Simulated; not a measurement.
# K2GeS2: what a guessed cell relaxes into, part 2 of 3

The task: take a trial cell of K2GeS2 to zero force and stress.

DFT PBE, scalar-relativistic, plane waves, PAW.

## (3) A loose first relaxation

Contents of input.yaml:

```yaml
crystal:
  lattice:
    - [0.0, 4.52730979, 4.52730979]
    - [4.52730979, 0.0, 4.52730979]
    - [4.52730979, 4.52730979, 0.0]
  atoms:
    - { symbol: K, position: [0.625, 0.625, 0.625] }
    - { symbol: K, position: [0.625, 0.625, 0.125] }
    - { symbol: K, position: [0.625, 0.125, 0.625] }
    - { symbol: K, position: [0.125, 0.625, 0.625] }
    - { symbol: Ge, position: [0.25, 0.25, 0.25] }
    - { symbol: Ge, position: [0.0, 0.0, 0.0] }
    - { symbol: S, position: [0.125, 0.125, 0.125] }
    - { symbol: S, position: [0.125, 0.125, 0.625] }
    - { symbol: S, position: [0.125, 0.625, 0.125] }
    - { symbol: S, position: [0.625, 0.125, 0.125] }
basis:
  ecutwfc: 420
kpoints:
  mp_grid: { grid: [4, 4, 4] }
hamiltonian:
  xc: pbe
scf:
  occupations: { method: gaussian, width: 0.1 }
  lower_state_search: "off"
output:
  forces: true
  stress: true
  eigenvalues: true
relax:
  adjacent_minimum: "off"
  f_tol: 0.04
  max_steps: 70
  cell: { stress_tol: 0.4 }
```

Command:

```console
$ dft run input.yaml --threads 1 --pin off --max-ram 2560MiB --backend cpu --events-out ev --progress --plain --runs-dir out
```

The log of the run:

```text
Warning: RAYON_NUM_THREADS=1 ignored (pool sized by the plan → 1); use --threads N
Engine: dft, x86_64-unknown-linux-gnu
Pseudopotentials: kind: paw
Pseudopotential: K, paw, valence charge 9, recommended cutoff 420 eV (normal), K.paw
Pseudopotential: Ge, paw, valence charge 14, recommended cutoff 420 eV (normal), Ge.paw
Pseudopotential: S, paw, valence charge 6, recommended cutoff 420 eV (normal), S.paw
Functional definition: PBE
  parameter kappa = 0.804
  parameter beta = 0.06672455060314922
  exchange = pbe_x(kappa = kappa, mu = beta*pi^2/3)
  correlation = pbe_c(beta = beta)
Crystal: 10 atoms, lattice volume = 185.588 Å³
Basis set: ecut = 420 eV, 3695 PW (Γ), exchange–correlation on 90×90×90 points (8 copies of the dense FFT grid, shifted against one another)
Bands: 54, of which v1, the nominal top of the filled ones, is band 44 counted from 1 (43 counted from 0)
Symmetry: 48 space group operations
Space group: Fd-3m (ITA 227), of the structure as read, at distance tolerance 5.7e-5 Å
k-points: 8 of 64
Non-local potential: K, projectors of the file, l = 0: 3, l = 1: 2, l = 2: 2
Non-local potential: Ge, projectors of the file, l = 0: 2, l = 1: 2, l = 2: 3, l = 3: 1
Non-local potential: S, projectors of the file, l = 0: 2, l = 1: 2, l = 2: 2
PAW form: soft (Blöchl's): semilocal exchange-correlation on the pseudo side does not see the compensation charge
PAW one-centre angular grid: K, 110 points (default); XC on 64 Gauss nodes
PAW one-centre angular grid: Ge, 590 points (default); XC on 64 Gauss nodes
PAW one-centre angular grid: S, 110 points (default); XC on 64 Gauss nodes
Initial density: superposition of atomic densities (neutral atoms: chi_scale 0, normalization atom), corrected by the library's trained network
Initial wavefunctions: pseudopotential atomic-orbital guess
Functional: x = pbe(κ = 0.804, μ = 0.2195149727645171), c = pbe(β = 0.06672455060314922)
SCF iter   1: F=—  HF=-18340.340200 eV  |F-HF|=—  |Δ(HF+E_count)|=         —  Δρ=1.13e-2  dr2=1.04e0  ethr=1.77e-3  ⟨swp⟩=9.6  Hψ=2113  notcnv=0
preconditioner: auto → Kerker (q_TF=auto, 2.409 Å⁻¹)  [metal: Δε(μ)=0.072 eV  Ē_g=13.510 eV  σ=0.100 eV  W_gap=0.39  n_scr=58 (ndim 8)  ℏωp=21.1 eV  f_vac=0.000  D(μ)=4.47/eV (n_scr^D=26)]
SCF iter   2: F=—  HF=-18340.178313 eV  |F-HF|=—  |Δ(HF+E_count)|=   1.62e-1  Δρ=6.14e-3  dr2=3.60e-1  ethr=1.18e-3  ⟨swp⟩=2.0  Hψ=526  notcnv=0  defer=17
SCF iter   3: F=—  HF=-18340.115001 eV  |F-HF|=—  |Δ(HF+E_count)|=   6.33e-2  Δρ=2.49e-3  dr2=6.80e-3  ethr=4.09e-4  ⟨swp⟩=2.6  Hψ=602  notcnv=0  defer=19
SCF iter   4: F=—  HF=-18340.112953 eV  |F-HF|=—  |Δ(HF+E_count)|=   2.05e-3  Δρ=1.17e-3  dr2=2.67e-3  ethr=7.73e-6  ⟨swp⟩=2.0  Hψ=769  notcnv=0  defer=19
SCF iter   5: F=—  HF=-18340.112969 eV  |F-HF|=—  |Δ(HF+E_count)|=   1.68e-5  Δρ=6.12e-4  dr2=6.62e-4  ethr=3.04e-6  ⟨swp⟩=2.0  Hψ=704  notcnv=0  defer=19
SCF iter   6: F=—  HF=-18340.113178 eV  |F-HF|=—  |Δ(HF+E_count)|=   2.08e-4  Δρ=1.59e-4  dr2=5.24e-5  ethr=7.53e-7  ⟨swp⟩=2.9  Hψ=738  notcnv=0  defer=19
SCF iter   7: F=—  HF=-18340.113321 eV  |F-HF|=—  |Δ(HF+E_count)|=   1.43e-4  Δρ=2.76e-5  dr2=1.82e-6  ethr=5.95e-8  ⟨swp⟩=2.1  Hψ=754  notcnv=0  defer=24
SCF iter   8: F=—  HF=-18340.113322 eV  |F-HF|=—  |Δ(HF+E_count)|=   8.73e-7  Δρ=7.29e-6  dr2=2.49e-7  ethr=2.06e-9  ⟨swp⟩=2.4  Hψ=726  notcnv=0  defer=24
SCF iter   9: F=-18340.113322 eV  HF=-18340.113322 eV  |F-HF|=1.25e-9  |Δ(HF+E_count)|=   2.90e-8  Δρ=1.36e-6  dr2=6.76e-9  ethr=1.14e-10  ⟨swp⟩=11.2  Hψ=1888  notcnv=0
SCF 1 converged in 9 iterations: F = -18340.113322 eV  dr2 = 6.76e-9
relax step   1: F+E_penalty+E_count = -18340.11332181 eV  Δ(F+E_penalty+E_count) = +0.000e0 eV  max|allowed force component| = 1.628e-16 eV/Å  Δτ_max = 0.0000 Å  P = +46.483 GPa  Ω = 185.588 Å³  (9 SCF iters, dr2 threshold 1.00e-7 eV, accepted)
Crystal: 10 atoms, lattice volume = 214.075 Å³
Basis set: ecut = 420 eV, 4279 PW (Γ), exchange–correlation on 90×90×90 points (8 copies of the dense FFT grid, shifted against one another)
Initial density: handed on by an earlier stage of this run
Initial wavefunctions: those handed on with the density
iter 1 solved again at ethr=3.82e-4 eV; its pass at ethr=3.10e-3 eV (dr2=3.36e-1 eV) is discarded
SCF iter   1: F=—  HF=-18346.588402 eV  |F-HF|=—  |Δ(HF+E_count)|=         —  Δρ=7.63e-3  dr2=3.45e-1  ethr=3.82e-4  ⟨swp⟩=1.1  Hψ=2175  notcnv=0
preconditioner: auto → Kerker (q_TF=auto, 2.353 Å⁻¹)  [metal: Δε(μ)=0.056 eV  Ē_g=13.057 eV  σ=0.100 eV  W_gap=0.29  n_scr=58 (ndim 8)  ℏωp=19.7 eV  f_vac=0.000  D(μ)=8.81/eV (n_scr^D=64)]
SCF iter   2: F=—  HF=-18346.540737 eV  |F-HF|=—  |Δ(HF+E_count)|=   4.77e-2  Δρ=4.29e-3  dr2=1.10e-1  ethr=3.82e-4  ⟨swp⟩=1.2  Hψ=435  notcnv=0
SCF iter   3: F=—  HF=-18346.520968 eV  |F-HF|=—  |Δ(HF+E_count)|=   1.98e-2  Δρ=1.20e-3  dr2=3.68e-3  ethr=1.25e-4  ⟨swp⟩=3.4  Hψ=807  notcnv=0
SCF iter   4: F=—  HF=-18346.520824 eV  |F-HF|=—  |Δ(HF+E_count)|=   1.44e-4  Δρ=7.24e-4  dr2=1.48e-3  ethr=4.18e-6  ⟨swp⟩=2.0  Hψ=801  notcnv=0
SCF iter   5: F=—  HF=-18346.521093 eV  |F-HF|=—  |Δ(HF+E_count)|=   2.68e-4  Δρ=3.62e-4  dr2=3.59e-4  ethr=1.68e-6  ⟨swp⟩=2.2  Hψ=715  notcnv=0
SCF iter   6: F=—  HF=-18346.521319 eV  |F-HF|=—  |Δ(HF+E_count)|=   2.26e-4  Δρ=9.06e-5  dr2=3.05e-5  ethr=4.08e-7  ⟨swp⟩=2.1  Hψ=535  notcnv=0
SCF iter   7: F=-18346.521321 eV  HF=-18346.521321 eV  |F-HF|=5.76e-8  |Δ(HF+E_count)|=   1.57e-6  Δρ=1.54e-5  dr2=9.46e-7  ethr=1.14e-9  ⟨swp⟩=7.5  Hψ=2160  notcnv=0
SCF 2 converged in 7 iterations: F = -18346.521321 eV  dr2 = 9.46e-7
relax step   2: F+E_penalty+E_count = -18346.52132064 eV  Δ(F+E_penalty+E_count) = -6.408e0 eV  max|allowed force component| = 3.627e-16 eV/Å  Δτ_max = 0.0000 Å  P = +27.712 GPa  Ω = 214.075 Å³  energy of the carried Pulay correction = -4.424e-3 eV  (7 SCF iters, dr2 threshold 1.00e-6 eV, accepted)
Crystal: 10 atoms, lattice volume = 245.338 Å³
Basis set: ecut = 420 eV, 4813 PW (Γ), exchange–correlation on 90×90×90 points (8 copies of the dense FFT grid, shifted against one another)
iter 1 solved again at ethr=2.84e-4 eV; its pass at ethr=3.10e-3 eV (dr2=2.50e-1 eV) is discarded
SCF iter   1: F=—  HF=-18350.616845 eV  |F-HF|=—  |Δ(HF+E_count)|=         —  Δρ=5.48e-3  dr2=2.62e-1  ethr=2.84e-4  ⟨swp⟩=1.0  Hψ=2133  notcnv=0
preconditioner: auto → Resta (q_TF=auto, 2.300 Å⁻¹)  ε∞=3.1  [insulator: Δε(μ)=0.143 eV  Ē_g=12.698 eV  σ=0.100 eV  W_gap=0.63  n_scr=58 (ndim 8)  ℏωp=18.4 eV  f_vac=0.000  D(μ)=5.79/eV (n_scr^D=26)  ε∞_Penn≈3.1]
SCF iter   2: F=—  HF=-18350.569379 eV  |F-HF|=—  |Δ(HF+E_count)|=   4.75e-2  Δρ=2.35e-3  dr2=1.32e-2  ethr=2.84e-4  ⟨swp⟩=2.4  Hψ=508  notcnv=0
SCF iter   3: F=—  HF=-18350.568371 eV  |F-HF|=—  |Δ(HF+E_count)|=   1.01e-3  Δρ=1.19e-3  dr2=3.40e-3  ethr=1.50e-5  ⟨swp⟩=2.1  Hψ=735  notcnv=0  defer=1
SCF iter   4: F=—  HF=-18350.568925 eV  |F-HF|=—  |Δ(HF+E_count)|=   5.54e-4  Δρ=3.47e-4  dr2=2.92e-4  ethr=3.86e-6  ⟨swp⟩=2.0  Hψ=740  notcnv=0  defer=1
SCF iter   5: F=—  HF=-18350.568974 eV  |F-HF|=—  |Δ(HF+E_count)|=   4.83e-5  Δρ=1.20e-4  dr2=2.88e-5  ethr=3.32e-7  ⟨swp⟩=2.0  Hψ=740  notcnv=0  defer=1
SCF iter   6: F=-18350.569006 eV  HF=-18350.569005 eV  |F-HF|=1.63e-6  |Δ(HF+E_count)|=   3.12e-5  Δρ=2.02e-5  dr2=9.32e-7  ethr=1.14e-9  ⟨swp⟩=7.9  Hψ=2265  notcnv=0
SCF 3 converged in 6 iterations: F = -18350.569006 eV  dr2 = 9.32e-7
relax step   3: F+E_penalty+E_count = -18350.56900642 eV  Δ(F+E_penalty+E_count) = -4.048e0 eV  max|allowed force component| = 3.701e-16 eV/Å  Δτ_max = 0.0000 Å  P = +14.815 GPa  Ω = 245.338 Å³  energy of the carried Pulay correction = -8.611e-3 eV  (6 SCF iters, dr2 threshold 1.00e-6 eV, accepted)
[... 12 lines left out ...]
relax step   4: F+E_penalty+E_count = -18352.72091371 eV  Δ(F+E_penalty+E_count) = -2.152e0 eV  max|allowed force component| = 2.850e-16 eV/Å  Δτ_max = 0.0000 Å  P = +6.117 GPa  Ω = 279.504 Å³  energy of the carried Pulay correction = -1.256e-2 eV  (7 SCF iters, dr2 threshold 1.00e-6 eV, accepted)
[... 13 lines left out ...]
relax step   5: F+E_penalty+E_count = -18353.35675056 eV  Δ(F+E_penalty+E_count) = -6.358e-1 eV  max|allowed force component| = 1.688e-16 eV/Å  Δτ_max = 0.0000 Å  P = -0.399 GPa  Ω = 317.699 Å³  energy of the carried Pulay correction = -1.636e-2 eV  (7 SCF iters, dr2 threshold 1.00e-6 eV, accepted)
[... 14 lines left out ...]
relax step   6: F+E_penalty+E_count = -18353.82865459 eV  Δ(F+E_penalty+E_count) = -4.719e-1 eV  max|allowed force component| = 1.577e-16 eV/Å  Δτ_max = 0.0000 Å  P = +1.768 GPa  Ω = 317.699 Å³  stress off target by 1.77e0 GPa  SCF on the basis re-selected at this cell (its energy is not comparable with the rows above)  (9 SCF iters)
[... 12 lines left out ...]
relax step   7: F+E_penalty+E_count = -18353.91835873 eV  Δ(F+E_penalty+E_count) = -8.970e-2 eV  max|allowed force component| = 9.391e-17 eV/Å  Δτ_max = 0.0000 Å  P = +0.705 GPa  Ω = 329.553 Å³  energy of the carried Pulay correction = -5.504e-4 eV  (6 SCF iters, dr2 threshold 1.00e-6 eV, accepted)
[... 11 lines left out ...]
relax step   8: F+E_penalty+E_count = -18353.93765871 eV  Δ(F+E_penalty+E_count) = -1.930e-2 eV  max|allowed force component| = 8.512e-17 eV/Å  Δτ_max = 0.0000 Å  P = -0.005 GPa  Ω = 338.907 Å³  energy of the carried Pulay correction = -1.192e-3 eV  (6 SCF iters, dr2 threshold 1.00e-6 eV, accepted)
iter 1 solved again at ethr=8.77e-6 eV; its pass at ethr=3.10e-3 eV (dr2=7.72e-3 eV) is discarded
SCF iter   1: F=—  HF=-18353.889438 eV  |F-HF|=—  |Δ(HF+E_count)|=         —  Δρ=6.03e-4  dr2=3.13e-4  ethr=8.77e-6  ⟨swp⟩=2.2  Hψ=2716  notcnv=0
preconditioner: auto → Resta (q_TF=auto, 2.179 Å⁻¹)  ε∞=4.4  [insulator: Δε(μ)=0.303 eV  Ē_g=5.801 eV  σ=0.100 eV  W_gap=0.97  n_scr=58 (ndim 8)  ℏωp=10.7 eV  f_vac=0.021  D(μ)=1.03/eV (n_scr^D=0)  ε∞_Penn≈4.4]
SCF iter   2: F=—  HF=-18353.927004 eV  |F-HF|=—  |Δ(HF+E_count)|=   3.76e-2  Δρ=3.14e-4  dr2=1.70e-4  ethr=3.56e-7  ⟨swp⟩=2.2  Hψ=692  notcnv=0
SCF iter   3: F=—  HF=-18353.931126 eV  |F-HF|=—  |Δ(HF+E_count)|=   4.12e-3  Δρ=2.45e-4  dr2=4.68e-5  ethr=1.93e-7  ⟨swp⟩=1.8  Hψ=438  notcnv=0
SCF iter   4: F=—  HF=-18353.938342 eV  |F-HF|=—  |Δ(HF+E_count)|=   7.22e-3  Δρ=4.01e-5  dr2=1.20e-6  ethr=5.32e-8  ⟨swp⟩=3.0  Hψ=698  notcnv=0
SCF iter   5: F=—  HF=-18353.938431 eV  |F-HF|=—  |Δ(HF+E_count)|=   8.89e-5  Δρ=9.75e-6  dr2=5.61e-7  ethr=1.36e-9  ⟨swp⟩=2.0  Hψ=752  notcnv=0
SCF iter   6: F=—  HF=-18353.938435 eV  |F-HF|=—  |Δ(HF+E_count)|=   3.78e-6  Δρ=5.81e-6  dr2=5.12e-7  ethr=6.38e-10  ⟨swp⟩=2.0  Hψ=752  notcnv=0
SCF iter   7: F=—  HF=-18353.938435 eV  |F-HF|=—  |Δ(HF+E_count)|=   1.93e-8  Δρ=2.96e-6  dr2=1.43e-7  ethr=5.82e-10  ⟨swp⟩=1.8  Hψ=438  notcnv=0
SCF iter   8: F=—  HF=-18353.938435 eV  |F-HF|=—  |Δ(HF+E_count)|=  3.64e-10  Δρ=1.22e-6  dr2=2.38e-8  ethr=1.62e-10  ⟨swp⟩=1.8  Hψ=438  notcnv=0
SCF iter   9: F=-18353.938435 eV  HF=-18353.938435 eV  |F-HF|=2.28e-9  |Δ(HF+E_count)|=  9.75e-10  Δρ=4.27e-7  dr2=3.14e-9  ethr=7.27e-12  ⟨swp⟩=6.1  Hψ=1364  notcnv=0
SCF 9 converged in 9 iterations: F = -18353.938435 eV  dr2 = 3.14e-9
relax step   9: F+E_penalty+E_count = -18353.93843510 eV  Δ(F+E_penalty+E_count) = -7.764e-4 eV  max|allowed force component| = 1.069e-16 eV/Å  Δτ_max = 0.0000 Å  P = -0.011 GPa  Ω = 338.907 Å³  stress off target by 1.07e-2 GPa  SCF on the basis re-selected at this cell (its energy is not comparable with the rows above)  (9 SCF iters)
basis re-selected at this cell: Δ(F+E_penalty+E_count) = -7.764e-4 eV, ΔP = -0.006 GPa vs the last step (what re-selecting the basis moved, of the pressure what is left beyond the Pulay correction that the steps carried, after the strain that the cell walked since its last selection, with what the two solves' SCF thresholds leave and, on support functions, any second-order correction that the steps lacked; it is no measure of the basis error at this ecutwfc). This SCF's stress stands 1.07e-2 GPa from its target on what of the cell is left free (relax.cell.stress_tol is 4.00e-1 GPa) and its largest allowed force component is 1.07e-16 eV/Å (relax.f_tol is 4.00e-2 eV/Å): within both
SCF converged after 9 iterations
Free energy (F): -18353.938435 eV
Harris-Foulkes:  -18353.938435 eV  (|F-HF|=2.28e-9)
Internal energy: -18353.933341 eV  (E = F + TS)
E sigma→0 (E₀):  -18353.935888 eV
Entropy (-TS):   -0.005094 eV (-0.509 meV/atom)
Fermi energy:    4.666191 eV
--- Per-component energies (eV) ---
  E_band       = -938.860445
  E_kinetic    = 1655.701038
  E_local      = -9399.003103  (includes V_loc(G=0)·N_el)
  E_nonlocal   = 997.248562
  E_hartree    = 3844.241486
  E_xc         = -1077.047494
  E_vxc        = -1133.668877  (∫ρ·V_xc dr)
  E_paw        = -9560.951493  (= ΣΔE_a)
  E_vpaw       = -747.624698  (= ΣTr[D̂ρ^β])
  E_aug_tail   = 0.000685  (compensation charges beyond the density's cutoff)
  E_ewald      = -4814.123022
  E_smearing   = -0.005094  (= −TS)
  E_closure    = -0.000000  (closes the sum)
  Σ components = -18353.938435   (vs F -18353.938435, Δ=0.00e0)
--- Forces (eV/Å), atoms counted from 1 ---
  atom   1  K      0.00000000    -0.00000000    -0.00000000
  atom   2  K      0.00000000    -0.00000000     0.00000000
  atom   3  K      0.00000000     0.00000000     0.00000000
  atom   4  K      0.00000000     0.00000000    -0.00000000
  atom   5  Ge     0.00000000     0.00000000    -0.00000000
  atom   6  Ge     0.00000000    -0.00000000     0.00000000
  atom   7  S      0.00000000    -0.00000000    -0.00000000
  atom   8  S      0.00000000     0.00000000    -0.00000000
  atom   9  S      0.00000000    -0.00000000     0.00000000
  atom  10  S      0.00000000     0.00000000     0.00000000
  max |Σ_I F_I| component: 2.78e-17 eV/Å
--- Stress (GPa, compression-positive) ---
       -0.010695       0.000000      -0.000000
       -0.000000      -0.010695      -0.000000
       -0.000000       0.000000      -0.010695
  P = ⅓ Tr σ = -0.0107 GPa (-0.107 kbar)
--- Band table (eV; the first three rows and the last of 8) ---
  k-point 0: bands = ["-27.5795", "-27.5513", "-27.5513", "-27.5513", "-20.6449", "-20.6449", "-20.6449", "-20.6411", "-20.6411", "-20.6411", "-20.6181", "-20.6181", "-20.6177", "-20.6177", "-11.3586", "-11.1345", "-11.1345", "-11.1345", "-11.0359", "-11.0359", "-10.9655", "-10.9655", "-10.9655", "-10.9287", "-10.9287", "-10.9287", "-9.4109", "-8.0422", "-8.0422", "-8.0422", "-5.6208", "-0.6498", "-0.6498", "-0.6498", "-0.6402", "1.6248", "1.6248", "2.0713", "2.0713", "2.0713", "2.8071", "2.8071", "2.8071", "3.6271", "5.2380", "5.2380", "5.2380", "6.5655", "6.5771", "6.5771", "6.5771", "7.1439", "8.0539", "8.0539"]
  k-point 1: bands = ["-27.5766", "-27.5543", "-27.5513", "-27.5513", "-20.6449", "-20.6449", "-20.6445", "-20.6415", "-20.6411", "-20.6411", "-20.6181", "-20.6181", "-20.6177", "-20.6177", "-11.3302", "-11.1386", "-11.1243", "-11.1243", "-11.0296", "-11.0296", "-10.9969", "-10.9716", "-10.9716", "-10.9407", "-10.9407", "-10.9287", "-9.3106", "-8.2876", "-8.0397", "-8.0397", "-5.2047", "-1.9956", "-0.5884", "-0.5884", "0.5591", "1.6133", "1.6133", "1.9533", "1.9821", "1.9821", "2.5435", "2.5435", "2.7997", "4.0173", "5.2369", "5.6981", "5.6981", "5.9811", "6.8618", "6.8618", "7.0666", "7.1143", "7.5665", "8.1661"]
  k-point 2: bands = ["-27.5725", "-27.5584", "-27.5513", "-27.5513", "-20.6449", "-20.6449", "-20.6440", "-20.6420", "-20.6411", "-20.6411", "-20.6180", "-20.6180", "-20.6178", "-20.6178", "-11.2944", "-11.1445", "-11.1139", "-11.1139", "-11.0337", "-11.0102", "-11.0102", "-10.9944", "-10.9944", "-10.9493", "-10.9493", "-10.9286", "-9.1612", "-8.5547", "-8.0373", "-8.0373", "-4.6872", "-2.7696", "-0.5213", "-0.5213", "0.9550", "1.6994", "1.6994", "1.7446", "1.7446", "2.0319", "2.3767", "2.3767", "2.7923", "4.4646", "5.2380", "5.4288", "6.2634", "6.2634", "6.7978", "7.0601", "7.0601", "7.5170", "7.9977", "8.0410"]
  k-point 7: bands = ["-27.5654", "-27.5654", "-27.5513", "-27.5513", "-20.6450", "-20.6450", "-20.6430", "-20.6430", "-20.6410", "-20.6410", "-20.6179", "-20.6179", "-20.6179", "-20.6179", "-11.2241", "-11.2241", "-11.0903", "-11.0903", "-11.0330", "-11.0330", "-11.0037", "-11.0037", "-10.9674", "-10.9674", "-10.9530", "-10.9530", "-8.8870", "-8.8870", "-8.0417", "-8.0417", "-3.7997", "-3.7997", "-0.3793", "-0.3793", "1.1572", "1.1572", "1.4514", "1.4514", "2.1328", "2.1328", "2.3062", "2.3062", "3.8563", "3.8563", "5.0735", "5.0735", "6.9485", "6.9485", "7.1274", "7.1274", "7.4772", "7.4772", "7.5874", "7.5874"]
--- Relaxed structure (7 steps of the walk, 7 accepted, 2 SCFs on fresh bases) ---
  F+E_penalty+E_count = -18353.93843510 eV   max|allowed force component| = 1.069e-16 eV/Å   (the final SCF, on the basis selected at the relaxed cell)
  cell:  # Å, volume = 338.9067 Å³
    - [4.520550592574987e-33, 5.533714195290011, 5.533714195290011]
    - [5.533714195290011, 6.346922571335138e-33, 5.533714195290011]
    - [5.533714195290011, 5.533714195290011, -1.565234596355114e-33]
  atoms:
    - { symbol: K, position: [0.625, 0.625, 0.625] }
    - { symbol: K, position: [0.625, 0.625, 0.125] }
    - { symbol: K, position: [0.625, 0.125, 0.625] }
    - { symbol: K, position: [0.125, 0.625, 0.625] }
    - { symbol: Ge, position: [0.25, 0.25, 0.25] }
    - { symbol: Ge, position: [7.979347692111505e-35, -1.3326792947024176e-34, 9.43280701973641e-35] }
    - { symbol: S, position: [0.125, 0.125, 0.125] }
    - { symbol: S, position: [0.125, 0.125, 0.625] }
    - { symbol: S, position: [0.125, 0.625, 0.125] }
    - { symbol: S, position: [0.625, 0.125, 0.125] }
```

It took 78 s on 1 thread of Intel Xeon Platinum 8259CL at 2.50GHz (Skylake/Cascade Lake), shared host; peak memory 0.66 GiB.

Step by step:

| step | energy from step 1 (eV/cell) | largest force component (eV/Å) | pressure (GPa) | volume (Å³) |
| --- | --- | --- | --- | --- |
| 1 | 0.0000 | 0.0000 | 46.48 | 185.59 |
| 2 | -6.4080 | 0.0000 | 27.71 | 214.08 |
| 3 | -10.4557 | 0.0000 | 14.81 | 245.34 |
| 4 | -12.6076 | 0.0000 | 6.12 | 279.50 |
| 5 | -13.2434 | 0.0000 | -0.40 | 317.70 |
| 6 | -13.7153 | 0.0000 | 1.77 | 317.70 |
| 7 | -13.8050 | 0.0000 | 0.70 | 329.55 |
| 8 | -13.8243 | 0.0000 | 0.00 | 338.91 |
| 9 | -13.8251 | 0.0000 | -0.01 | 338.91 |

Step 1 is the start. Steps 6, 9 each repeat the geometry before them on a plane-wave basis chosen anew, so the energy can jump there without any move.

Lengths and angles in the start's conventional setting:

|  | before | after | change |
| --- | --- | --- | --- |
| a (Å) | 9.055 | 11.067 | +22.2 % |
| b (Å) | 9.055 | 11.067 | +22.2 % |
| c (Å) | 9.055 | 11.067 | +22.2 % |
| volume (Å³/atom) | 18.56 | 33.89 | +82.6 % |
| shortest distance (Å) | 1.960 | 2.396 | +22.2 % |
| space group (0.01 Å) | Fd-3m | Fd-3m | same |

Forces and stress were held to the start's 48 operations: a distortion of lower symmetry was not tested.

[end of part 2 of 3]
